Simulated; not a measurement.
Which YAML input does this script hand to the engine? (unnamed code's Python interface)

The script, `asbh7nsi.py`:
```python
"""Single point of AsBH7NSi."""

import dft as az
import numpy as np

BASIS = "cc-pVDZ"
FUNCTIONAL = "b3lyp"
VDW = "d4"

mol = (
    az.Crystal.molecule()
    .atom("B", (-1.1642, 1.4634, -0.3497))
    .atom("Si", (0.5883, 0.8543, -0.0807))
    .atom("As", (0.5218, -0.8716, 1.4603))
    .atom("N", (-0.1561, -2.0972, 0.2492))
    .atom("H", (-1.6952, 1.4494, -1.4548))
    .atom("H", (-1.8316, 1.9571, 0.5451))
    .atom("H", (1.4609, 1.9532, 0.43))
    .atom("H", (1.1784, 0.3827, -1.3594))
    .atom("H", (2.0114, -1.3044, 1.1491))
    .atom("H", (0.3405, -2.1001, -0.6001))
    .atom("H", (-1.1889, -1.7438, 0.0315))
)

model = (
    mol.calculation()
    .basis(gaussian=BASIS)
    .functional(FUNCTIONAL, dispersion=VDW)
    .forces()
)
outcome = model.run(threads=1, pin="off")
summary = outcome.report

print("reference energy %16.6f eV" % summary["reference_energy_ev"])
print("total energy     %16.6f eV" % summary["free_energy_ev"])
print("occupied orbitals outside the frozen core (up, down):", summary["n_occupied"], " frozen:", summary["n_frozen"], " virtual:", summary["n_virtual"])

state = summary["mean_field"]["state"]
print(f"mean field: {state['energy']['hartree']:.7f} Ha, <S^2> = {abs(state['spin_squared']):.4f}, stability: {state.get('stability', {}).get('kind')}")

symbols = [site.symbol for site in mol.cartesian_sites]
print("forces (eV/A)")
for symbol, f in zip(symbols, summary["forces_ev_ang"]):
    print(f"  {symbol:2s} {f[0]:9.4f} {f[1]:9.4f} {f[2]:9.4f}")

charges = summary["charge_distribution"]
dipole = np.array(charges["dipole_moment_e_ang"]) * 4.803205
print("dipole (D): {:.3f} {:.3f} {:.3f}, length {:.3f}".format(*dipole, np.linalg.norm(dipole)))
print("atom  Mulliken   Lowdin")
for symbol, m, l in zip(symbols, charges["mulliken_charges_e"], charges["lowdin_charges_e"]):
    print(f"{symbol:4s} {m:9.3f} {l:8.3f}")
```

Output of `python asbh7nsi.py`:
```text
reference energy    -70998.590365 eV
total energy        -70999.014173 eV
occupied orbitals outside the frozen core (up, down): [33, 33]  frozen: 0  virtual: [75, 75]
mean field: -2609.1500713 Ha, <S^2> = 0.0000, stability: minimum
forces (eV/A)
  B    -2.5242    1.3198   -0.5192
  Si    2.1550    0.2028   -0.3329
  As    1.3049   -0.4326    1.0945
  N    -4.2696   -0.0498    0.6973
  H     0.0917   -0.1307    0.4106
  H     0.1581   -0.2004   -0.1752
  H     0.0317    0.2488    0.1055
  H     0.2505   -0.1991   -0.1964
  H    -0.5934    0.3010    0.3242
  H     0.7627    0.1295   -1.7164
  H     2.6326   -1.1892    0.3081
dipole (D): -0.201 0.390 -0.734, length 0.855
atom  Mulliken   Lowdin
B       -0.043   -0.158
Si       0.121    0.046
As       0.224    0.275
N       -0.340   -0.009
H       -0.014    0.002
H       -0.011    0.003
H       -0.054   -0.030
H       -0.070   -0.052
H       -0.035   -0.046
H        0.106   -0.061
H        0.115    0.031
```

`input.yaml`:
```yaml
crystal:
  periodic: [false, false, false]
  atoms:
    - { symbol: B, position_ang: [-1.1642, 1.4634, -0.3497] }
    - { symbol: Si, position_ang: [0.5883, 0.8543, -0.0807] }
    - { symbol: As, position_ang: [0.5218, -0.8716, 1.4603] }
    - { symbol: "N", position_ang: [-0.1561, -2.0972, 0.2492] }
    - { symbol: H, position_ang: [-1.6952, 1.4494, -1.4548] }
    - { symbol: H, position_ang: [-1.8316, 1.9571, 0.5451] }
    - { symbol: H, position_ang: [1.4609, 1.9532, 0.43] }
    - { symbol: H, position_ang: [1.1784, 0.3827, -1.3594] }
    - { symbol: H, position_ang: [2.0114, -1.3044, 1.1491] }
    - { symbol: H, position_ang: [0.3405, -2.1001, -0.6001] }
    - { symbol: H, position_ang: [-1.1889, -1.7438, 0.0315] }
basis:
  gaussian:
    orbitals: cc-pVDZ
hamiltonian:
  xc: b3lyp
  dispersion: d4
output:
  forces: true
```

Notes:
- Total energies depend on the basis set; only differences at equal settings carry meaning.
- The geometry is a force-field or estimated start, not a minimum of this method, and the basis set is short of its limit.
- The Löwdin charges here are taken after orthogonalising the functions within each atom; they differ from plain Löwdin charges, and their signs can be unphysical.
- Total less reference energy is the dispersion correction.
- b3lyp holds the VWN-RPA fit, as in Gaussian; the form of ORCA and Turbomole is b3lyp5.
- Finished in 7.6 s on 1 thread of Arm Neoverse V1, with other jobs on the host, peak memory 0.32 GiB.
